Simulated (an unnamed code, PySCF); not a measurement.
# Gd(OCH3)3: plane waves, with and without spin–orbit coupling, part 3 of 3

Aim: solve Gd(OCH3)3 in a box with plane waves and see what spin–orbit coupling and a Hubbard U change. The structure is generated, not taken from experiment.

unnamed code; DFT PBE, plane waves, PAW, molecule in a box with 9 Å of vacuum. The steps go on from the part before.

## Step 5: Spin–orbit coupling and U

Input file input.yaml:

```yaml
crystal:
  lattice:
    - [15.72, 0.0, 0.0]
    - [0.0, 16.59, 0.0]
    - [0.0, 0.0, 10.73]
  atoms:
    - { symbol: Gd, position: [0.46534415, 0.49553406, 0.49176701], spin: 7.0, spin_axis: [0.0, 0.0, 1.0] }
    - { symbol: O, position: [0.59844529, 0.49579084, 0.49069525] }
    - { symbol: C, position: [0.68673155, 0.49549186, 0.48952377] }
    - { symbol: H, position: [0.71283333, 0.53792285, 0.4193849] }
    - { symbol: H, position: [0.71359415, 0.51359132, 0.58091612] }
    - { symbol: H, position: [0.71293448, 0.43503918, 0.46766263] }
    - { symbol: O, position: [0.39855916, 0.6046299, 0.49069525] }
    - { symbol: C, position: [0.35468957, 0.67722785, 0.48952377] }
    - { symbol: H, position: [0.30285814, 0.67743159, 0.4193849] }
    - { symbol: H, position: [0.32471565, 0.69022182, 0.58091612] }
    - { symbol: H, position: [0.39683842, 0.7289566, 0.46766263] }
    - { symbol: O, position: [0.39902799, 0.38618204, 0.49069525] }
    - { symbol: C, position: [0.35461196, 0.31388246, 0.48952377] }
    - { symbol: H, position: [0.38034097, 0.27124774, 0.4193849] }
    - { symbol: H, position: [0.35772265, 0.28278903, 0.58091612] }
    - { symbol: H, position: [0.28625954, 0.32260639, 0.46766263] }
basis:
  ecutwfc: 420
  ecutrho_ratio: 4
kpoints:
  mp_grid: { grid: [1, 1, 1] }
hamiltonian:
  xc: pbe
  hubbard: { sites: [{ species: Gd, l: f, u_eff: 5.0 }] }
scf:
  occupations: { method: gaussian, width: 0.01 }
output:
  forces: true
  eigenvalues: true
  populations: true
  hubbard: { sites: [{ species: Gd, l: f }] }
magnetization:
  noncollinear: true
  spin_orbit: true
```

Started as:

```console
$ dft run input.yaml --threads 4 --pin off --max-ram 8192MiB --backend cpu --events-out ev --progress --plain --runs-dir out
```

Log:

```text
Warning: RAYON_NUM_THREADS=4 ignored (pool sized by the plan → 4); use --threads N
Gd: projections on atomic orbitals take those of the free atom [Kr 4d10] 4f7 5s2 5p6 5d1 6s2, of charge +0.00 (hamiltonian.pseudopotentials.projection_atoms); the dataset's partial waves leave at most 3.2e-4 of an orbital's norm unspanned inside its sphere
O: projections on atomic orbitals take those of the free atom [He] 2s2 2p4, of charge +0.00 (hamiltonian.pseudopotentials.projection_atoms); the dataset's partial waves leave at most 1.5e-11 of an orbital's norm unspanned inside its sphere
C: projections on atomic orbitals take those of the free atom [He] 2s2 2p2, of charge +0.00 (hamiltonian.pseudopotentials.projection_atoms); the dataset's partial waves leave at most 1.6e-13 of an orbital's norm unspanned inside its sphere
H: projections on atomic orbitals take those of the free atom 1s1, of charge +0.00 (hamiltonian.pseudopotentials.projection_atoms); the dataset's partial waves leave at most 5.8e-14 of an orbital's norm unspanned inside its sphere
Engine: dft, aarch64-unknown-linux-gnu
Pseudopotentials: kind: paw_fr
Pseudopotential: Gd, paw_fr, valence charge 18, recommended cutoff 420 eV (normal), Gd.paw#standard-fr
Pseudopotential: O, paw_fr, valence charge 6, recommended cutoff 420 eV (normal), O.paw#standard-fr
Pseudopotential: C, paw_fr, valence charge 4, recommended cutoff 420 eV (normal), C.paw#standard-fr
Pseudopotential: H, paw_fr, valence charge 1, recommended cutoff 420 eV (normal), H.paw#standard-fr
Functional definition: PBE
  parameter kappa = 0.804
  parameter beta = 0.06672455060314922
  exchange = pbe_x(kappa = kappa, mu = beta*pi^2/3)
  correlation = pbe_c(beta = beta)
Crystal: 16 atoms, lattice volume = 2798.328 Å³
Basis set: ecut = 420 eV, 54637 PW (Γ), exchange–correlation on 216×240×144 points (8 copies of the dense FFT grid, shifted against one another)
Bands: 90, of which v1, the nominal top of the filled ones, is band 57 counted from 1 (56 counted from 0)
Symmetry: 1 space group operations
Magnetic group: BNS 1.1 (UNI 1), of the structure as read, at distance tolerance 1.4e-4 Å
k-points: 1
Projection manifold: j_resolved (fully-relativistic pseudo-atomic orbitals)
Non-local potential: Gd, projectors of the file, l = 0: 3, l = 1: 4, l = 2: 4, l = 3: 6
Non-local potential: O, projectors of the file, l = 0: 2, l = 1: 4, l = 2: 2
Non-local potential: C, projectors of the file, l = 0: 2, l = 1: 4, l = 2: 2
Non-local potential: H, projectors of the file, l = 0: 2, l = 1: 2
PAW form: soft (Blöchl's): semilocal exchange-correlation on the pseudo side does not see the compensation charge
PAW one-centre angular grid: Gd, 590 points (default); XC on 64 Gauss nodes
PAW one-centre angular grid: O, 110 points (default); XC on 64 Gauss nodes
PAW one-centre angular grid: C, 110 points (default); XC on 64 Gauss nodes
PAW one-centre angular grid: H, 110 points (default); XC on 64 Gauss nodes
Initial density: superposition of atomic densities (neutral atoms: chi_scale 0, normalization atom)
Starting moments: Σ|m| = 7 μB on 1 of 16 sites
Initial wavefunctions: pseudopotential atomic-orbital guess
Functional: x = pbe(κ = 0.804, μ = 0.2195149727645171), c = pbe(β = 0.06672455060314922)
SCF iter   1: F=—  HF=-11952.923927 eV  |F-HF|=—  |Δ(HF+E_count)|=         —  Δρ=5.87e-2  dr2=3.85e1  dr2_m=2.21e1  ethr=3.10e-3  |M|=6.98e0 ∫|m|=7.14e0 μB  |m|>n=2.5e-1 m-floor=2.5e-1 τ_xc=0.0e0 mc-row=2.5e-1  β_m=1.00  ⟨swp⟩=8.0  Hψ=547  notcnv=0  defer=22
preconditioner: auto → Resta (q_TF=auto, 1.426 Å⁻¹)  ε∞=1.1  [insulator: Δε(μ)=6.084 eV  Ē_g=12.534 eV  σ=0.010 eV  W_gap=1.00  n_scr=144 (ndim 8)  ℏωp=4.6 eV  f_vac=0.842  D(μ)=0.00/eV (n_scr^D=0)  ε∞_Penn≈1.1  vacuum switching on, ρ_ref=1.1e-2 e/Å³]
spin=Noncollinear: Resta preconditioning applied to the charge; magnetization (m_x, m_y, m_z) channels mix plain (no charge-response kernel on spin).
SCF iter   2: F=—  HF=-11937.976877 eV  |F-HF|=—  |Δ(HF+E_count)|=    1.49e1  Δρ=1.54e-2  dr2=5.54e0  dr2_m=1.13e-1  ethr=3.10e-3  |M|=6.97e0 ∫|m|=7.08e0 μB  |m|>n=3.0e-1 m-floor=3.0e-1 τ_xc=2.6e-4 mc-row=3.0e-1 uncertified=2218  β_m=1.00  ⟨swp⟩=5.0  Hψ=217  notcnv=0  defer=24
SCF iter   3: F=—  HF=-11939.697537 eV  |F-HF|=—  |Δ(HF+E_count)|=    1.72e0  Δρ=8.68e-3  dr2=1.35e0  dr2_m=2.07e-3  ethr=3.10e-3  |M|=6.97e0 ∫|m|=7.06e0 μB  |m|>n=4.4e-1 m-floor=4.4e-1 τ_xc=3.0e-4 mc-row=4.4e-1 uncertified=99549  β_m=1.00  ⟨swp⟩=4.0  Hψ=173  notcnv=0  defer=24
SCF iter   4: F=—  HF=-11941.278912 eV  |F-HF|=—  |Δ(HF+E_count)|=    1.58e0  Δρ=2.32e-3  dr2=1.07e-1  dr2_m=1.86e-3  ethr=2.36e-3  |M|=6.96e0 ∫|m|=7.07e0 μB  |m|>n=4.1e-1 m-floor=4.2e-1 τ_xc=3.5e-4 mc-row=4.2e-1 uncertified=69470  β_m=0.30  ⟨swp⟩=5.0  Hψ=188  notcnv=0  defer=24
SCF iter   5: F=—  HF=-11942.140955 eV  |F-HF|=—  |Δ(HF+E_count)|=   8.62e-1  Δρ=1.08e-3  dr2=2.08e-2  dr2_m=1.57e-3  ethr=1.87e-4  |M|=6.96e0 ∫|m|=7.07e0 μB  |m|>n=4.1e-1 m-floor=4.1e-1 τ_xc=3.2e-4 mc-row=4.1e-1 uncertified=89264  β_m=0.30  ⟨swp⟩=4.0  Hψ=149  notcnv=0  defer=24
SCF iter   6: F=—  HF=-11942.550393 eV  |F-HF|=—  |Δ(HF+E_count)|=   4.09e-1  Δρ=5.32e-4  dr2=3.58e-3  dr2_m=1.82e-3  ethr=3.64e-5  |M|=6.96e0 ∫|m|=7.07e0 μB  |m|>n=5.9e-1 m-floor=5.9e-1 τ_xc=3.2e-4 mc-row=5.9e-1 uncertified=500396  β_m=0.30  ⟨swp⟩=6.0  Hψ=191  notcnv=0  defer=25
SCF iter   7: F=—  HF=-11942.752667 eV  |F-HF|=—  |Δ(HF+E_count)|=   2.02e-1  Δρ=5.39e-4  dr2=1.26e-3  dr2_m=1.87e-3  ethr=6.28e-6  |M|=6.96e0 ∫|m|=7.07e0 μB  |m|>n=6.2e-1 m-floor=6.2e-1 τ_xc=3.3e-4 mc-row=6.2e-1 uncertified=573299  β_m=0.30  ⟨swp⟩=6.0  Hψ=151  notcnv=0  defer=25
SCF iter   8: F=—  HF=-11942.852509 eV  |F-HF|=—  |Δ(HF+E_count)|=   9.98e-2  Δρ=4.72e-4  dr2=6.09e-5  dr2_m=1.44e-3  ethr=2.22e-6  |M|=6.96e0 ∫|m|=7.07e0 μB  |m|>n=6.2e-1 m-floor=6.2e-1 τ_xc=3.3e-4 mc-row=6.2e-1 uncertified=565373  β_m=0.30  ⟨swp⟩=5.0  Hψ=164  notcnv=0  defer=25
SCF iter   9: F=—  HF=-11942.902808 eV  |F-HF|=—  |Δ(HF+E_count)|=   5.03e-2  Δρ=4.16e-4  dr2=6.29e-5  dr2_m=1.11e-3  ethr=1.07e-7  |M|=6.96e0 ∫|m|=7.07e0 μB  |m|>n=6.2e-1 m-floor=6.2e-1 τ_xc=3.9e-4 mc-row=6.2e-1 uncertified=529475  β_m=0.30  ⟨swp⟩=6.0  Hψ=228  notcnv=0  defer=25
SCF iter  10: F=—  HF=-11942.928041 eV  |F-HF|=—  |Δ(HF+E_count)|=   2.52e-2  Δρ=3.48e-4  dr2=1.37e-6  dr2_m=7.82e-4  ethr=1.07e-7  |M|=6.96e0 ∫|m|=7.07e0 μB  |m|>n=6.1e-1 m-floor=6.2e-1 τ_xc=4.1e-4 mc-row=6.2e-1 uncertified=536114  β_m=0.30  ⟨swp⟩=4.0  Hψ=194  notcnv=0  defer=25
[... 3 lines left out ...]
SCF iter  14: F=—  HF=-11942.952421 eV  |F-HF|=—  |Δ(HF+E_count)|=   1.73e-3  Δρ=1.55e-4  dr2=5.45e-7  dr2_m=1.56e-4  ethr=1.75e-10  |M|=6.95e0 ∫|m|=7.07e0 μB  |m|>n=5.7e-1 m-floor=5.7e-1 τ_xc=3.6e-4 mc-row=5.7e-1 uncertified=584111  β_m=0.30  ⟨swp⟩=42.0  Hψ=1275  notcnv=0
SCF iter  15: F=—  HF=-11942.953327 eV  |F-HF|=—  |Δ(HF+E_count)|=   9.06e-4  Δρ=1.23e-4  dr2=5.86e-8  dr2_m=9.89e-5  ethr=1.75e-10  |M|=6.95e0 ∫|m|=7.07e0 μB  |m|>n=5.5e-1 m-floor=5.5e-1 τ_xc=3.4e-4 mc-row=5.5e-1 uncertified=600524  β_m=0.30  ⟨swp⟩=17.0  Hψ=663  notcnv=0
Mixer restart at iter 15: flushing history
spin-set hold released at iteration 15 (site moments contracting): the magnetisation degrees of freedom join the quasi-Newton model from the next iteration; the mixer history was flushed
SCF iter  16: F=—  HF=-11942.953805 eV  |F-HF|=—  |Δ(HF+E_count)|=   4.78e-4  Δρ=9.82e-5  dr2=9.31e-8  dr2_m=6.29e-5  ethr=1.03e-10  |M|=6.95e0 ∫|m|=7.07e0 μB  |m|>n=5.2e-1 m-floor=5.2e-1 τ_xc=3.2e-4 mc-row=5.2e-1 uncertified=621138  β_m=0.65  ⟨swp⟩=18.0  Hψ=616  notcnv=0
SCF iter  17: F=—  HF=-11942.954385 eV  |F-HF|=—  |Δ(HF+E_count)|=   5.80e-4  Δρ=2.72e-5  dr2=4.53e-6  dr2_m=5.14e-6  ethr=1.03e-10  |M|=6.95e0 ∫|m|=7.07e0 μB  |m|>n=3.2e-2 m-floor=3.3e-2 τ_xc=2.5e-4 mc-row=3.3e-2 uncertified=423011  β_m=0.82  ⟨swp⟩=23.0  Hψ=740  notcnv=0
SCF iter  18: F=—  HF=-11942.954408 eV  |F-HF|=—  |Δ(HF+E_count)|=   2.25e-5  Δρ=2.29e-5  dr2=1.92e-5  dr2_m=6.87e-7  ethr=1.03e-10  |M|=6.95e0 ∫|m|=7.07e0 μB  |m|>n=4.4e-2 m-floor=4.5e-2 τ_xc=2.5e-4 mc-row=4.5e-2 uncertified=475219  β_m=0.75  ⟨swp⟩=6.0  Hψ=269  notcnv=0
SCF iter  19: F=—  HF=-11942.954411 eV  |F-HF|=—  |Δ(HF+E_count)|=   2.95e-6  Δρ=2.00e-5  dr2=1.15e-5  dr2_m=9.72e-8  ethr=1.03e-10  |M|=6.95e0 ∫|m|=7.07e0 μB  |m|>n=1.9e-2 m-floor=1.9e-2 τ_xc=2.6e-4 mc-row=1.9e-2 uncertified=344465  β_m=0.59  ⟨swp⟩=6.0  Hψ=275  notcnv=0
SCF iter  20: F=—  HF=-11942.954409 eV  |F-HF|=—  |Δ(HF+E_count)|=   1.72e-6  Δρ=2.82e-6  dr2=2.10e-7  dr2_m=5.33e-8  ethr=1.03e-10  |M|=6.95e0 ∫|m|=7.07e0 μB  |m|>n=0.0e0 m-floor=0.0e0 τ_xc=2.6e-4 mc-row=0.0e0 uncertified=2214  β_m=0.61  ⟨swp⟩=6.0  Hψ=210  notcnv=0
SCF iter  21: F=—  HF=-11942.954409 eV  |F-HF|=—  |Δ(HF+E_count)|=   2.79e-7  Δρ=1.25e-6  dr2=1.42e-8  dr2_m=2.63e-8  ethr=1.03e-10  |M|=6.95e0 ∫|m|=7.07e0 μB  |m|>n=2.7e-7 m-floor=2.7e-7 τ_xc=2.6e-4 mc-row=2.7e-7 uncertified=3560  β_m=0.81  ⟨swp⟩=14.0  Hψ=461  notcnv=0
SCF iter  22: F=-11942.954409 eV  HF=-11942.954409 eV  |F-HF|=4.90e-8  |Δ(HF+E_count)|=   1.27e-7  Δρ=1.41e-6  dr2=7.06e-8  dr2_m=6.66e-9  ethr=2.49e-11  |M|=6.95e0 ∫|m|=7.07e0 μB  |m|>n=0.0e0 m-floor=0.0e0 τ_xc=2.6e-4 mc-row=0.0e0 uncertified=141  ⟨swp⟩=8.0  Hψ=361  notcnv=0
SCF 1 converged in 22 iterations: F = -11942.954409 eV  dr2 = 7.06e-8
SCF converged after 22 iterations
Magnetization: |M| = 6.9494 μB,  M = (+0.0000, +0.0000, +6.9494) μB
Absolute magnetization: 7.0689 μB (∫|m|, with the PAW one-centre terms)
  site 0: m = (+0.0000, +0.0000, +6.6945) μB, |m| = 6.6945 μB  (R = 0.86 Å)
  site 1: m = (+0.0000, +0.0000, -0.0134) μB, |m| = 0.0134 μB  (R = 0.57 Å)
  site 2: m = (+0.0000, +0.0000, -0.0003) μB, |m| = 0.0003 μB  (R = 0.46 Å)
  site 3: m = (-0.0000, -0.0000, -0.0002) μB, |m| = 0.0002 μB  (R = 0.46 Å)
  site 4: m = (+0.0000, +0.0000, -0.0004) μB, |m| = 0.0004 μB  (R = 0.46 Å)
  site 5: m = (-0.0000, +0.0000, +0.0000) μB, |m| = 0.0000 μB  (R = 0.46 Å)
  site 6: m = (-0.0000, +0.0000, -0.0134) μB, |m| = 0.0134 μB  (R = 0.57 Å)
  site 7: m = (-0.0000, +0.0000, -0.0003) μB, |m| = 0.0003 μB  (R = 0.46 Å)
  site 8: m = (+0.0000, -0.0000, -0.0002) μB, |m| = 0.0002 μB  (R = 0.46 Å)
  site 9: m = (-0.0000, +0.0000, -0.0004) μB, |m| = 0.0004 μB  (R = 0.46 Å)
  site 10: m = (+0.0000, -0.0000, +0.0000) μB, |m| = 0.0000 μB  (R = 0.46 Å)
  site 11: m = (-0.0000, -0.0000, -0.0134) μB, |m| = 0.0134 μB  (R = 0.57 Å)
  site 12: m = (-0.0000, -0.0000, -0.0003) μB, |m| = 0.0003 μB  (R = 0.46 Å)
  site 13: m = (+0.0000, +0.0000, -0.0002) μB, |m| = 0.0002 μB  (R = 0.46 Å)
  site 14: m = (-0.0000, -0.0000, -0.0004) μB, |m| = 0.0004 μB  (R = 0.46 Å)
  site 15: m = (+0.0000, +0.0000, +0.0000) μB, |m| = 0.0000 μB  (R = 0.46 Å)
Free energy (F): -11942.954409 eV
Harris-Foulkes:  -11942.954409 eV  (|F-HF|=4.90e-8)
Internal energy: -11942.954409 eV  (E = F + TS)
E sigma→0 (E₀):  -11942.954409 eV
Fermi energy:    -3.609265 eV
--- Per-component energies (eV) ---
  E_band       = -792.203875
  E_kinetic    = 1327.564228
  E_local      = -15180.057270  (includes V_loc(G=0)·N_el)
  E_nonlocal   = 526.477785
  E_hartree    = 6802.047864
  E_xc         = -678.578511
  E_vxc        = -816.282390  (∫ρ·V_xc dr)
  E_hubbard    = 0.184752  (on-site DFT+U / exact-exchange correction)
  E_vhub       = -17.288450  (the Hubbard potential's part of the band-sum identity)
  E_paw        = -7235.834753  (= ΣΔE_a)
  E_vpaw       = -236.712581  (= ΣTr[D̂ρ^β])
  E_aug_tail   = -0.005066  (compensation charges beyond the density's cutoff)
  E_ewald      = 2495.246563
  E_smearing   = -0.000000  (= −TS)
  E_closure    = 0.000000  (closes the sum)
  Σ components = -11942.954409   (vs F -11942.954409, Δ=0.00e0)
--- Hubbard shell moments (per corrected site; Tr N, ν in electrons; μ in μ_B) ---
  shell 0: Tr N=7.0632  μ_S=(+0.0000, +0.0000, +6.8795)  μ_L=(+0.0000, +0.0000, +0.0288)  μ=(+0.0000, +0.0000, +6.9084)  ν=0.2122 along (+0.000, +0.000, +1.000)
--- Forces (eV/Å), atoms counted from 1 ---
  atom   1  Gd    -0.00017644    -0.00008266    -0.00063519
  atom   2  O     -0.52978454     0.00445480     0.00427721
  atom   3  C      0.47843072     0.00044949    -0.00157473
  atom   4  H     -0.07271612    -0.04744758     0.04950575
  atom   5  H     -0.07515974    -0.02103258    -0.06660156
  atom   6  H     -0.07147465     0.06455730     0.01460234
  atom   7  O      0.26116439    -0.46095641     0.00433736
  atom   8  C     -0.24008970     0.41405096    -0.00157148
  atom   9  H      0.07774259    -0.03926203     0.04955196
  atom  10  H      0.05575885    -0.05471659    -0.06663082
  atom  11  H     -0.02000828    -0.09402873     0.01452808
  atom  12  O      0.26869971     0.45640903     0.00431889
  atom  13  C     -0.23885044    -0.41428060    -0.00158511
  atom  14  H     -0.00477113     0.08666762     0.04947493
  atom  15  H      0.01948831     0.07560055    -0.06661283
  atom  16  H      0.09172465     0.02961714     0.01462049
  max |Σ_I F_I| component: 2.18e-5 eV/Å
--- Band table (eV) ---
  k-point 0: bands = ["-48.6051", "-45.5649", "-28.8048", "-28.0937", "-25.6056", "-24.6721", "-24.4670", "-23.8483", "-23.3428", "-23.3382", "-22.6634", "-22.5370", "-22.4473", "-21.6723", "-15.3863", "-15.3470", "-15.1874", "-15.1317", "-15.1240", "-15.0452", "-11.1082", "-10.9147", "-10.8525", "-10.7504", "-10.7153", "-10.5165", "-10.4316", "-10.1123", "-9.8159", "-9.8146", "-9.8023", "-9.8007", "-9.7630", "-9.7625", "-9.7340", "-9.7277", "-9.7198", "-9.6991", "-9.6940", "-9.6411", "-9.4904", "-9.4646", "-9.4523", "-9.3473", "-9.3195", "-5.6970", "-5.6926", "-5.6886", "-5.6826", "-5.5538", "-5.5205", "-5.5135", "-5.4796", "-5.3631", "-5.2969", "-5.2807", "-5.1006", "-2.1179", "-1.7398", "-0.5743", "-0.5471", "-0.5406", "-0.4761", "-0.3541", "-0.2031", "-0.1505", "-0.0651", "-0.0423", "-0.0297", "0.0825", "0.0887", "0.1071", "0.1344", "0.1541", "0.2888", "0.3938", "0.4900", "0.5056", "0.5217", "0.5472", "0.6580", "0.7907", "0.8125", "0.8224", "1.0173", "1.0394", "1.0708", "1.0817", "1.1365", "1.1670"]
Occupation matrices written to <dir>
--- Löwdin populations: 16 sites ---
  site symbol       q [e]
     0     Gd     16.7304
     1      O      6.5361
     2      C      4.2080
     3      H      0.8209
     4      H      0.8202
     5      H      0.8219
     6      O      6.5361
     7      C      4.2080
     8      H      0.8209
     9      H      0.8202
    10      H      0.8219
    11      O      6.5361
    12      C      4.2080
    13      H      0.8209
    14      H      0.8202
    15      H      0.8219
  spilling = 0.011373 (of n_electrons = 57.000000)
--- Occupation matrices: 1 shell (run DFT+U table (all-electron-ortho-atomic); ε = 8.89e-3) ---
  Gd0 f_4F: site group C1 (1)
  Gd0 f_4F spinor Tr n = 7.0632  λ = 0.006 0.006 0.006 0.007 0.010 0.010 0.024 0.997 0.999 0.999 1.000 1.000 1.000 1.000  [6× z3 0.17 A1/2(1.00) | y(3x2-y2) 0.99 A1/2(1.00) | 7× x(x2-3y2) 0.14 A1/2(1.00)]
  Tr n, λ and their labels are of the run-group-symmetrised matrices; stabiliser: 1 of 2 elements of G0×{1,Θ} (closed), max defect 8.4e-16 at τ = 1.9e-3
```

Wall time 3.1 min (4 threads of Arm Neoverse V2, shared host); peak memory 5.3 GiB.

Levels from the highest filled one (eV). Filled: -0.59, -0.58, -0.45, -0.42, -0.41, -0.38, -0.26, -0.20, -0.18, 0.00. Empty: 2.98, 3.36, 4.53, 4.55, 4.56, 4.62, 4.75, 4.90.

The f shell of Gd1 holds 7.06 electrons, with a spin moment of 6.88 μB and an orbital moment of 0.03 μB, along it.

## Step 6: The runs side by side

The summary covers parts 1 to 3.

| run | gap (eV) | largest force component (eV/Å) | time |
| --- | --- | --- | --- |
| scalar-relativistic | 2.62 | 0.57 | 14 s |
| spin–orbit coupling | 2.57 | 0.59 | 95 s |
| scalar-relativistic, with U | 2.98 | 0.51 | 16 s |
| spin–orbit coupling and U | 2.98 | 0.53 | 3.1 min |

Spin–orbit coupling changes the gap between the highest filled and lowest empty level from 2.62 to 2.57 eV, at 6.9 times the wall time. The U moves it from 2.62 to 2.98 eV without spin–orbit coupling. The geometry was relaxed with B3LYP in Gaussian bases, so forces remain. Levels near the vacuum level depend on the box. The open shells may stand above their lowest state.
